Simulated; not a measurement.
# Al3C2: one candidate structure, part 2 of 2

Aim: relax Al3C2 from this start, A-type sesquioxide type (P-3m1, No. 164), and see where it ends.

DFT PBE, scalar-relativistic, plane waves, PAW.

### 4 Relaxing cell and atoms

input.yaml

```yaml
crystal:
  lattice:
    - [3.1411342285, 0.0, 0.0]
    - [-1.5705671142, 2.7203020386, 0.0]
    - [0.0, 0.0, 6.8054889692]
  atoms:
    - { symbol: Al, position: [0.0, 0.0, 0.0] }
    - { symbol: Al, position: [0.3333333333, 0.6666666667, 0.6891329709] }
    - { symbol: Al, position: [0.6666666667, 0.3333333333, 0.3108670291] }
    - { symbol: C, position: [0.3333333333, 0.6666666667, 0.1840276533] }
    - { symbol: C, position: [0.6666666667, 0.3333333333, 0.8159723467] }
basis:
  ecutwfc: 420
kpoints:
  mp_grid: { grid: [12, 12, 6] }
hamiltonian:
  xc: pbe
scf:
  occupations: { method: gaussian, width: 0.1 }
output:
  forces: true
  stress: true
  eigenvalues: true
relax:
  adjacent_minimum: "off"
  f_tol: 0.01
  max_steps: 80
  cell: { stress_tol: 0.05 }
```

Run with:

```
dft run input.yaml --threads 1 --pin off --max-ram 2560MiB --backend cpu --events-out ev --progress --plain --runs-dir out
```

The log of the run:

```text
Warning: RAYON_NUM_THREADS=1 ignored (pool sized by the plan → 1); use --threads N
Engine: dft, x86_64-unknown-linux-gnu
Pseudopotentials: kind: paw
Pseudopotential: Al, paw, valence charge 3, recommended cutoff 420 eV (normal), Al.paw
Pseudopotential: C, paw, valence charge 4, recommended cutoff 420 eV (normal), C.paw
Functional definition: PBE
  parameter kappa = 0.804
  parameter beta = 0.06672455060314922
  exchange = pbe_x(kappa = kappa, mu = beta*pi^2/3)
  correlation = pbe_c(beta = beta)
Crystal: 5 atoms, lattice volume = 58.152 Å³
Basis set: ecut = 420 eV, 1139 PW (Γ), exchange–correlation on 48×48×96 points (8 copies of the dense FFT grid, shifted against one another)
Bands: 14, of which v1, the nominal top of the filled ones, is band 9 counted from 1 (8 counted from 0)
Symmetry: 12 space group operations
Space group: P-3m1 (ITA 164), of the structure as read, at distance tolerance 3.9e-5 Å
k-points: 100 of 864
Non-local potential: Al, projectors of the file, l = 0: 2, l = 1: 2, l = 2: 1
Non-local potential: C, projectors of the file, l = 0: 2, l = 1: 2, l = 2: 1
PAW form: soft (Blöchl's): semilocal exchange-correlation on the pseudo side does not see the compensation charge
PAW one-centre angular grid: Al, 110 points (default); XC on 64 Gauss nodes
PAW one-centre angular grid: C, 110 points (default); XC on 64 Gauss nodes
Initial density: superposition of atomic densities (neutral atoms: chi_scale 0, normalization atom), corrected by the library's trained network
Initial wavefunctions: pseudopotential atomic-orbital guess
Functional: x = pbe(κ = 0.804, μ = 0.2195149727645171), c = pbe(β = 0.06672455060314922)
SCF iter   1: F=—  HF=-2113.332566 eV  |F-HF|=—  |Δ(HF+E_count)|=         —  Δρ=7.70e-3  dr2=1.31e-1  ethr=1.77e-3  ⟨swp⟩=6.1  Hψ=9163  notcnv=0
preconditioner: auto → none  [metal: Δε(μ)=0.037 eV  Ē_g=10.055 eV  σ=0.100 eV  W_gap=0.21  n_scr=4 (ndim 8)  ℏωp=20.1 eV  f_vac=0.000  D(μ)=1.42/eV (n_scr^D=4)  sad-step TF]
SCF iter   2: F=—  HF=-2113.320982 eV  |F-HF|=—  |Δ(HF+E_count)|=   1.16e-2  Δρ=4.81e-3  dr2=6.69e-2  ethr=7.71e-4  ⟨swp⟩=1.0  Hψ=2200  notcnv=0
SCF iter   3: F=—  HF=-2113.310151 eV  |F-HF|=—  |Δ(HF+E_count)|=   1.08e-2  Δρ=1.62e-3  dr2=6.33e-3  ethr=3.93e-4  ⟨swp⟩=2.1  Hψ=2149  notcnv=0
SCF iter   4: F=—  HF=-2113.309066 eV  |F-HF|=—  |Δ(HF+E_count)|=   1.08e-3  Δρ=2.74e-4  dr2=1.15e-4  ethr=3.72e-5  ⟨swp⟩=1.9  Hψ=1745  notcnv=0  defer=4
SCF iter   5: F=—  HF=-2113.309045 eV  |F-HF|=—  |Δ(HF+E_count)|=   2.10e-5  Δρ=4.25e-5  dr2=7.34e-7  ethr=6.77e-7  ⟨swp⟩=2.3  Hψ=1758  notcnv=0  defer=4
SCF iter   6: F=—  HF=-2113.309124 eV  |F-HF|=—  |Δ(HF+E_count)|=   7.85e-5  Δρ=8.50e-6  dr2=1.21e-7  ethr=5.88e-10  ⟨swp⟩=9.2  Hψ=7961  notcnv=0
SCF iter   7: F=-2113.309124 eV  HF=-2113.309124 eV  |F-HF|=1.90e-10  |Δ(HF+E_count)|=   2.09e-8  Δρ=1.04e-6  dr2=2.53e-10  ethr=5.88e-10  ⟨swp⟩=4.0  Hψ=4036  notcnv=0
SCF 1 converged in 7 iterations: F = -2113.309124 eV  dr2 = 2.53e-10
relax step   1: F+E_penalty+E_count = -2113.30912361 eV  Δ(F+E_penalty+E_count) = +0.000e0 eV  max|allowed force component| = 1.450e-2 eV/Å  Δτ_max = 0.0000 Å  P = -0.086 GPa  Ω = 58.152 Å³  (7 SCF iters, dr2 threshold 1.00e-7 eV, accepted)
Crystal: 5 atoms, lattice volume = 58.440 Å³
Initial density: handed on by an earlier stage of this run
Initial wavefunctions: those handed on with the density
iter 1 solved again at ethr=1.25e-5 eV; its pass at ethr=3.10e-3 eV (dr2=2.12e-3 eV) is discarded
SCF iter   1: F=—  HF=-2113.309316 eV  |F-HF|=—  |Δ(HF+E_count)|=         —  Δρ=1.07e-3  dr2=2.17e-3  ethr=1.25e-5  ⟨swp⟩=2.3  Hψ=9066  notcnv=0
preconditioner: auto → none  [metal: Δε(μ)=0.014 eV  Ē_g=10.103 eV  σ=0.100 eV  W_gap=0.08  n_scr=4 (ndim 8)  ℏωp=20.0 eV  f_vac=0.000  D(μ)=1.50/eV (n_scr^D=4)]
SCF iter   2: F=—  HF=-2113.309107 eV  |F-HF|=—  |Δ(HF+E_count)|=   2.09e-4  Δρ=5.63e-4  dr2=1.08e-3  ethr=1.25e-5  ⟨swp⟩=2.0  Hψ=1922  notcnv=0
SCF iter   3: F=—  HF=-2113.308917 eV  |F-HF|=—  |Δ(HF+E_count)|=   1.90e-4  Δρ=2.84e-4  dr2=2.41e-5  ethr=6.34e-6  ⟨swp⟩=2.2  Hψ=1782  notcnv=0
SCF iter   4: F=—  HF=-2113.308994 eV  |F-HF|=—  |Δ(HF+E_count)|=   7.72e-5  Δρ=5.65e-5  dr2=6.37e-7  ethr=1.42e-7  ⟨swp⟩=2.3  Hψ=2262  notcnv=0
iter 5 did not close the SCF: its close was put off for the readings that it lacked (scf_convergence_deferred on its scf_iter line)
SCF iter   5: F=-2113.308995 eV  HF=-2113.308995 eV  |F-HF|=5.36e-9  |Δ(HF+E_count)|=   3.54e-7  Δρ=6.72e-6  dr2=9.10e-9  ethr=3.75e-9  ⟨swp⟩=1.5  Hψ=1678  notcnv=0
SCF iter   6: F=-2113.308995 eV  HF=-2113.308995 eV  |F-HF|=7.46e-11  |Δ(HF+E_count)|=   6.41e-9  Δρ=7.88e-7  dr2=1.79e-10  ethr=5.35e-11  ⟨swp⟩=1.1  Hψ=4121  notcnv=0
SCF 2 converged in 6 iterations: F = -2113.308995 eV  dr2 = 1.79e-10
relax step   2: F+E_penalty+E_count = -2113.30899454 eV  Δ(F+E_penalty+E_count) = +1.291e-4 eV  max|allowed force component| = 1.811e-2 eV/Å  Δτ_max = 0.0110 Å  P = -0.209 GPa  Ω = 58.440 Å³  energy of the carried Pulay correction = -4.095e-4 eV  (6 SCF iters, dr2 threshold 3.78e-7 eV, accepted)
Crystal: 5 atoms, lattice volume = 58.298 Å³
iter 1 solved again at ethr=1.77e-6 eV; its pass at ethr=3.10e-3 eV (dr2=3.00e-4 eV) is discarded
SCF iter   1: F=—  HF=-2113.309372 eV  |F-HF|=—  |Δ(HF+E_count)|=         —  Δρ=4.57e-4  dr2=3.11e-4  ethr=1.77e-6  ⟨swp⟩=2.2  Hψ=8702  notcnv=0
preconditioner: auto → none  [metal: Δε(μ)=0.003 eV  Ē_g=10.105 eV  σ=0.100 eV  W_gap=0.02  n_scr=4 (ndim 8)  ℏωp=20.1 eV  f_vac=0.000  D(μ)=1.48/eV (n_scr^D=4)]
SCF iter   2: F=—  HF=-2113.309408 eV  |F-HF|=—  |Δ(HF+E_count)|=   3.63e-5  Δρ=2.15e-4  dr2=1.44e-4  ethr=1.77e-6  ⟨swp⟩=2.0  Hψ=1983  notcnv=0
SCF iter   3: F=—  HF=-2113.309383 eV  |F-HF|=—  |Δ(HF+E_count)|=   2.48e-5  Δρ=1.13e-4  dr2=4.04e-6  ethr=8.45e-7  ⟨swp⟩=2.1  Hψ=1744  notcnv=0
iter 4 did not close the SCF: its close was put off for the readings that it lacked (scf_convergence_deferred on its scf_iter line)
SCF iter   4: F=-2113.309383 eV  HF=-2113.309383 eV  |F-HF|=9.88e-8  |Δ(HF+E_count)|=   1.96e-7  Δρ=3.63e-5  dr2=2.55e-7  ethr=2.38e-8  ⟨swp⟩=2.3  Hψ=2077  notcnv=0
iter 5 did not close the SCF: its close was put off for the readings that it lacked (scf_convergence_deferred on its scf_iter line)
SCF iter   5: F=-2113.309383 eV  HF=-2113.309383 eV  |F-HF|=4.43e-10  |Δ(HF+E_count)|=   1.23e-7  Δρ=2.84e-6  dr2=1.98e-9  ethr=1.50e-9  ⟨swp⟩=2.0  Hψ=2163  notcnv=0
SCF iter   6: F=-2113.309383 eV  HF=-2113.309383 eV  |F-HF|=1.32e-11  |Δ(HF+E_count)|=  8.49e-10  Δρ=3.51e-7  dr2=3.74e-11  ethr=1.17e-11  ⟨swp⟩=1.0  Hψ=3903  notcnv=0
the search or the solves at the SCF's close seem to have found levels that the self-consistency loop had missed (the run counts 1). By its estimate they hold under 1e-12 electrons; where the run keeps them, the occupations were computed again with them
SCF 3 converged in 6 iterations: F = -2113.309383 eV  dr2 = 3.74e-11
relax step   3: F+E_penalty+E_count = -2113.30938348 eV  Δ(F+E_penalty+E_count) = -3.889e-4 eV  max|allowed force component| = 1.155e-2 eV/Å  Δτ_max = 0.0043 Å  P = -0.071 GPa  Ω = 58.298 Å³  energy of the carried Pulay correction = -2.075e-4 eV  (6 SCF iters, dr2 threshold 4.08e-7 eV, accepted)
Crystal: 5 atoms, lattice volume = 58.302 Å³
iter 1 solved again at ethr=1.19e-7 eV; its pass at ethr=3.10e-3 eV (dr2=2.02e-5 eV) is discarded
SCF iter   1: F=—  HF=-2113.309308 eV  |F-HF|=—  |Δ(HF+E_count)|=         —  Δρ=1.10e-4  dr2=2.02e-5  ethr=1.19e-7  ⟨swp⟩=1.2  Hψ=8089  notcnv=0
preconditioner: auto → none  [metal: Δε(μ)=0.008 eV  Ē_g=10.109 eV  σ=0.100 eV  W_gap=0.05  n_scr=4 (ndim 8)  ℏωp=20.1 eV  f_vac=0.000  D(μ)=1.48/eV (n_scr^D=4)]
SCF iter   2: F=—  HF=-2113.309383 eV  |F-HF|=—  |Δ(HF+E_count)|=   7.52e-5  Δρ=4.18e-5  dr2=7.20e-6  ethr=1.19e-7  ⟨swp⟩=2.2  Hψ=1878  notcnv=0
SCF iter   3: F=—  HF=-2113.309382 eV  |F-HF|=—  |Δ(HF+E_count)|=   1.33e-6  Δρ=2.26e-5  dr2=2.86e-7  ethr=4.24e-8  ⟨swp⟩=2.1  Hψ=1765  notcnv=0
iter 4 did not close the SCF: its close was put off for the readings that it lacked (scf_convergence_deferred on its scf_iter line)
SCF iter   4: F=-2113.309381 eV  HF=-2113.309381 eV  |F-HF|=1.09e-9  |Δ(HF+E_count)|=   3.70e-8  Δρ=5.29e-6  dr2=6.66e-9  ethr=1.68e-9  ⟨swp⟩=2.5  Hψ=2280  notcnv=0
iter 5 did not close the SCF: its close was put off for the readings that it lacked (scf_convergence_deferred on its scf_iter line)
SCF iter   5: F=-2113.309381 eV  HF=-2113.309381 eV  |F-HF|=8.19e-12  |Δ(HF+E_count)|=   1.57e-9  Δρ=3.53e-7  dr2=3.30e-11  ethr=3.92e-11  ⟨swp⟩=2.0  Hψ=2164  notcnv=0
SCF iter   6: F=-2113.309381 eV  HF=-2113.309381 eV  |F-HF|=0.00e0  |Δ(HF+E_count)|=  1.23e-11  Δρ=7.42e-8  dr2=2.22e-12  ethr=1.00e-12  ⟨swp⟩=1.0  Hψ=3205  notcnv=0
SCF 4 converged in 6 iterations: F = -2113.309381 eV  dr2 = 2.22e-12
relax step   4: F+E_penalty+E_count = -2113.30938148 eV  Δ(F+E_penalty+E_count) = +1.993e-6 eV  max|allowed force component| = 4.551e-3 eV/Å  Δτ_max = 0.0013 Å  P = -0.029 GPa  Ω = 58.302 Å³  energy of the carried Pulay correction = -2.143e-4 eV  (6 SCF iters, dr2 threshold 2.09e-8 eV, accepted)
Crystal: 5 atoms, lattice volume = 58.272 Å³
iter 1 solved again at ethr=8.76e-8 eV; its pass at ethr=3.10e-3 eV (dr2=1.49e-5 eV) is discarded
SCF iter   1: F=—  HF=-2113.309356 eV  |F-HF|=—  |Δ(HF+E_count)|=         —  Δρ=1.35e-4  dr2=1.56e-5  ethr=8.76e-8  ⟨swp⟩=1.0  Hψ=8066  notcnv=0
preconditioner: auto → none  [metal: Δε(μ)=0.007 eV  Ē_g=10.112 eV  σ=0.100 eV  W_gap=0.04  n_scr=4 (ndim 8)  ℏωp=20.1 eV  f_vac=0.000  D(μ)=1.48/eV (n_scr^D=4)]
SCF iter   2: F=—  HF=-2113.309429 eV  |F-HF|=—  |Δ(HF+E_count)|=   7.32e-5  Δρ=3.30e-5  dr2=1.10e-6  ethr=8.76e-8  ⟨swp⟩=2.2  Hψ=2056  notcnv=0
SCF iter   3: F=—  HF=-2113.309429 eV  |F-HF|=—  |Δ(HF+E_count)|=   1.75e-7  Δρ=1.81e-5  dr2=6.48e-7  ethr=6.44e-9  ⟨swp⟩=2.2  Hψ=1877  notcnv=0
SCF iter   4: F=—  HF=-2113.309429 eV  |F-HF|=—  |Δ(HF+E_count)|=   1.13e-7  Δρ=9.19e-6  dr2=1.40e-8  ethr=3.81e-9  ⟨swp⟩=2.3  Hψ=1809  notcnv=0
iter 5 did not close the SCF: its close was put off for the readings that it lacked (scf_convergence_deferred on its scf_iter line)
SCF iter   5: F=-2113.309429 eV  HF=-2113.309429 eV  |F-HF|=7.73e-12  |Δ(HF+E_count)|=   2.37e-9  Δρ=5.84e-7  dr2=9.24e-11  ethr=8.25e-11  ⟨swp⟩=2.2  Hψ=2187  notcnv=0
SCF iter   6: F=-2113.309429 eV  HF=-2113.309429 eV  |F-HF|=0.00e0  |Δ(HF+E_count)|=  3.23e-11  Δρ=6.22e-8  dr2=9.81e-13  ethr=1.00e-12  ⟨swp⟩=1.9  Hψ=3505  notcnv=0
SCF 5 converged in 6 iterations: F = -2113.309429 eV  dr2 = 9.81e-13
relax step   5: F+E_penalty+E_count = -2113.30942868 eV  Δ(F+E_penalty+E_count) = -4.719e-5 eV  max|allowed force component| = 3.570e-3 eV/Å  Δτ_max = 0.0006 Å  P = +0.040 GPa  Ω = 58.272 Å³  energy of the carried Pulay correction = -1.706e-4 eV  (6 SCF iters, dr2 threshold 1.00e-8 eV, accepted)
Crystal: 5 atoms, lattice volume = 58.283 Å³
iter 1 solved again at ethr=2.63e-8 eV; its pass at ethr=3.10e-3 eV (dr2=4.47e-6 eV) is discarded
SCF iter   1: F=—  HF=-2113.309340 eV  |F-HF|=—  |Δ(HF+E_count)|=         —  Δρ=6.86e-5  dr2=4.62e-6  ethr=2.63e-8  ⟨swp⟩=1.0  Hψ=8071  notcnv=0
preconditioner: auto → none  [metal: Δε(μ)=0.005 eV  Ē_g=10.109 eV  σ=0.100 eV  W_gap=0.03  n_scr=4 (ndim 8)  ℏωp=20.1 eV  f_vac=0.000  D(μ)=1.48/eV (n_scr^D=4)]
SCF iter   2: F=—  HF=-2113.309416 eV  |F-HF|=—  |Δ(HF+E_count)|=   7.67e-5  Δρ=1.56e-5  dr2=2.89e-7  ethr=2.63e-8  ⟨swp⟩=2.6  Hψ=2174  notcnv=0
SCF iter   3: F=—  HF=-2113.309416 eV  |F-HF|=—  |Δ(HF+E_count)|=   4.71e-8  Δρ=7.46e-6  dr2=1.58e-7  ethr=1.70e-9  ⟨swp⟩=2.1  Hψ=1986  notcnv=0
iter 4 did not close the SCF: its close was put off for the readings that it lacked (scf_convergence_deferred on its scf_iter line)
SCF iter   4: F=-2113.309416 eV  HF=-2113.309416 eV  |F-HF|=1.37e-9  |Δ(HF+E_count)|=   2.88e-8  Δρ=3.25e-6  dr2=2.88e-9  ethr=9.27e-10  ⟨swp⟩=2.0  Hψ=1728  notcnv=0
iter 5 did not close the SCF: its close was put off for the readings that it lacked (scf_convergence_deferred on its scf_iter line)
SCF iter   5: F=-2113.309416 eV  HF=-2113.309416 eV  |F-HF|=9.09e-13  |Δ(HF+E_count)|=  9.96e-10  Δρ=2.61e-7  dr2=1.87e-11  ethr=1.69e-11  ⟨swp⟩=2.1  Hψ=2088  notcnv=0
SCF iter   6: F=-2113.309416 eV  HF=-2113.309416 eV  |F-HF|=0.00e0  |Δ(HF+E_count)|=  2.27e-12  Δρ=3.83e-8  dr2=3.54e-13  ethr=1.00e-12  ⟨swp⟩=1.2  Hψ=3247  notcnv=0
SCF 6 converged in 6 iterations: F = -2113.309416 eV  dr2 = 3.54e-13
relax step   6: F+E_penalty+E_count = -2113.30941640 eV  Δ(F+E_penalty+E_count) = +1.227e-5 eV  max|allowed force component| = 7.013e-5 eV/Å  Δτ_max = 0.0001 Å  P = +0.001 GPa  Ω = 58.283 Å³  energy of the carried Pulay correction = -1.865e-4 eV  (6 SCF iters, dr2 threshold 9.61e-9 eV, accepted)
Initial wavefunctions: pseudopotential atomic-orbital guess (no wavefunctions were taken with the density)
iter 1 solved again at ethr=1.12e-7 eV; its pass at ethr=3.10e-3 eV (dr2=1.90e-5 eV) is discarded
SCF iter   1: F=—  HF=-2113.309516 eV  |F-HF|=—  |Δ(HF+E_count)|=         —  Δρ=1.32e-5  dr2=1.26e-8  ethr=1.12e-7  ⟨swp⟩=3.2  Hψ=12951  notcnv=0
preconditioner: auto → none  [metal: Δε(μ)=0.006 eV  Ē_g=10.109 eV  σ=0.100 eV  W_gap=0.03  n_scr=4 (ndim 8)  ℏωp=20.1 eV  f_vac=0.000  D(μ)=1.48/eV (n_scr^D=4)]
SCF iter   2: F=—  HF=-2113.309594 eV  |F-HF|=—  |Δ(HF+E_count)|=   7.82e-5  Δρ=6.62e-6  dr2=2.75e-9  ethr=7.41e-11  ⟨swp⟩=2.2  Hψ=2310  notcnv=0
SCF iter   3: F=—  HF=-2113.309594 eV  |F-HF|=—  |Δ(HF+E_count)|=   2.27e-8  Δρ=1.12e-6  dr2=8.64e-10  ethr=1.62e-11  ⟨swp⟩=2.0  Hψ=2255  notcnv=0
SCF iter   4: F=—  HF=-2113.309594 eV  |F-HF|=—  |Δ(HF+E_count)|=  3.88e-10  Δρ=4.65e-7  dr2=3.51e-10  ethr=5.08e-12  ⟨swp⟩=2.2  Hψ=1931  notcnv=0
iter 5 did not close the SCF: its close was put off for the readings that it lacked (scf_convergence_deferred on its scf_iter line)
SCF iter   5: F=-2113.309594 eV  HF=-2113.309594 eV  |F-HF|=1.36e-12  |Δ(HF+E_count)|=  6.37e-12  Δρ=1.47e-7  dr2=9.72e-12  ethr=2.06e-12  ⟨swp⟩=1.8  Hψ=1746  notcnv=0
SCF iter   6: F=-2113.309594 eV  HF=-2113.309594 eV  |F-HF|=4.55e-13  |Δ(HF+E_count)|=  5.91e-12  Δρ=2.54e-8  dr2=3.71e-13  ethr=1.00e-12  ⟨swp⟩=2.5  Hψ=4153  notcnv=0
SCF 7 converged in 6 iterations: F = -2113.309594 eV  dr2 = 3.71e-13
relax step   7: F+E_penalty+E_count = -2113.30959390 eV  Δ(F+E_penalty+E_count) = -1.775e-4 eV  max|allowed force component| = 1.331e-4 eV/Å  Δτ_max = 0.0000 Å  P = +0.005 GPa  Ω = 58.283 Å³  stress off target by 1.04e-2 GPa  SCF on the basis re-selected at this cell (its energy is not comparable with the rows above)  (6 SCF iters)
basis re-selected at this cell: Δ(F+E_penalty+E_count) = -1.775e-4 eV, ΔP = +0.005 GPa vs the last step (what re-selecting the basis moved, of the pressure what is left beyond the Pulay correction that the steps carried, after the strain that the cell walked since its last selection, with what the two solves' SCF thresholds leave and, on support functions, any second-order correction that the steps lacked; it is no measure of the basis error at this ecutwfc). This SCF's stress stands 1.04e-2 GPa from its target on what of the cell is left free (relax.cell.stress_tol is 5.00e-2 GPa) and its largest allowed force component is 1.33e-4 eV/Å (relax.f_tol is 1.00e-2 eV/Å): within both
SCF converged after 6 iterations
Free energy (F): -2113.309594 eV
Harris-Foulkes:  -2113.309594 eV  (|F-HF|=4.55e-13)
Internal energy: -2113.302197 eV  (E = F + TS)
E sigma→0 (E₀):  -2113.305895 eV
Entropy (-TS):   -0.007397 eV (-1.479 meV/atom)
Fermi energy:    8.961197 eV
--- Per-component energies (eV) ---
  E_band       = 54.721833
  E_kinetic    = 254.137368
  E_local      = -276.483780  (includes V_loc(G=0)·N_el)
  E_nonlocal   = 82.672146
  E_hartree    = 113.965329
  E_xc         = -218.392483
  E_vxc        = -210.178746  (∫ρ·V_xc dr)
  E_paw        = -1599.797520  (= ΣΔE_a)
  E_vpaw       = -23.355809  (= ΣTr[D̂ρ^β])
  E_aug_tail   = 0.000007  (compensation charges beyond the density's cutoff)
  E_ewald      = -469.403264
  E_smearing   = -0.007397  (= −TS)
  E_closure    = 0.000000  (closes the sum)
  Σ components = -2113.309594   (vs F -2113.309594, Δ=0.00e0)
--- Forces (eV/Å), atoms counted from 1 ---
  atom   1  Al     0.00000000    -0.00000000     0.00000000
  atom   2  Al    -0.00000000     0.00000000     0.00000043
  atom   3  Al     0.00000000    -0.00000000    -0.00000043
  atom   4  C      0.00000000    -0.00000000    -0.00013311
  atom   5  C     -0.00000000     0.00000000     0.00013311
  max |Σ_I F_I| component: 2.78e-17 eV/Å
--- Stress (GPa, compression-positive) ---
        0.010410      -0.000000       0.000000
       -0.000000       0.010410      -0.000000
        0.000000      -0.000000      -0.004620
  P = ⅓ Tr σ = 0.0054 GPa (0.054 kbar)
--- Band table (eV; the first three rows and the last of 100) ---
  k-point 0: bands = ["-5.6456", "-3.7920", "0.6212", "6.4080", "7.0497", "8.0274", "8.0274", "8.5384", "8.5384", "13.9023", "15.0444", "15.4269", "15.9035", "15.9035"]
  k-point 1: bands = ["-5.6151", "-3.8808", "0.8816", "5.2213", "8.0324", "8.0324", "8.2338", "8.5325", "8.5325", "13.9065", "14.5956", "15.7856", "15.8907", "15.8907"]
  k-point 2: bands = ["-5.5470", "-4.0562", "1.5858", "3.8543", "8.0433", "8.0433", "8.5209", "8.5209", "9.4927", "13.8079", "14.0751", "15.8713", "15.8713", "16.1670"]
  k-point 99: bands = ["-1.5607", "-1.5607", "2.1476", "2.6263", "2.6263", "3.3801", "6.6034", "6.6034", "9.4008", "9.4008", "10.2049", "12.0013", "16.7509", "17.7448"]
--- Relaxed structure (6 steps of the walk, 6 accepted, 1 SCFs on fresh bases) ---
  F+E_penalty+E_count = -2113.30959390 eV   max|allowed force component| = 1.331e-4 eV/Å   (the final SCF, on the basis selected at the relaxed cell)
  cell:  # Å, volume = 58.2829 Å³
    - [3.1382069187336374, -2.8840588595876286e-11, 1.8560314097938489e-19]
    - [-1.5691034593418418, 2.7177669139698377, -3.7120628196467053e-19]
    - [4.0212230254228684e-19, -6.964962588893698e-19, 6.833563166633876]
  atoms:
    - { symbol: Al, position: [2.833668930888434e-35, 3.3776730105847587e-35, -9.877399698732183e-20] }
    - { symbol: Al, position: [0.33333333333333315, 0.6666666666666664, 0.6902167906141742] }
    - { symbol: Al, position: [0.6666666666666664, 0.3333333333333332, 0.3097832093858256] }
    - { symbol: C, position: [0.33333333333333315, 0.6666666666666664, 0.18349018678298462] }
    - { symbol: C, position: [0.6666666666666664, 0.3333333333333332, 0.8165098132170152] }
```

Wall time 16 s (1 thread of Intel Xeon 6975P-C (Granite Rapids), shared host); peak memory 0.41 GiB.

Relaxation path:

```csv
step,energy from step 1 (eV/cell),largest force component (eV/Å),pressure (GPa),volume (Å³)
1,0.0000,0.0145,-0.09,58.15
2,0.0001,0.0181,-0.21,58.44
3,-0.0003,0.0116,-0.07,58.30
4,-0.0003,0.0046,-0.03,58.30
5,-0.0003,0.0036,0.04,58.27
6,-0.0003,0.0001,0.00,58.28
7,-0.0005,0.0001,0.01,58.28
```

Step 1 is the start. Step 7 repeats the geometry before it on a plane-wave basis chosen anew for that cell, so its energy need not be comparable with the rows above.

|  | before | after | change |
| --- | --- | --- | --- |
| a (Å) | 3.141 | 3.138 | -0.1 % |
| b (Å) | 3.141 | 3.138 | -0.1 % |
| c (Å) | 6.805 | 6.834 | +0.4 % |
| volume (Å³/atom) | 11.63 | 11.66 | +0.2 % |
| shortest distance (Å) | 2.008 | 2.007 | -0.1 % |
| space group (0.01 Å) | P-3m1 | P-3m1 | same |

Forces and stress were held to the start's 12 operations: a distortion of lower symmetry was not tested.

### 5 Results

This closing draws on all 2 parts. Changes of volume or cell count from the first structure of part 1.

Formation energies count from the elements, computed with the same settings in runs not shown here.

| quantity | value |
| --- | --- |
| cell | a = 3.138 Å, b = 3.138 Å, c = 6.834 Å, α = 90.00°, β = 90.00°, γ = 120.00° |
| space group | P-3m1 (No. 164) |
| volume | 11.66 Å³/atom |
| gap on the mesh | none (metal) |
| formation energy from the elements | +0.219 eV/atom |

**Reading.** The space group stayed P-3m1, and from the first guess the volume went from 11.78 to 11.66 Å³/atom. The formation energy of +0.22 eV/atom is positive, so the elements lie lower than this structure; another structure of the compound can lie lower.
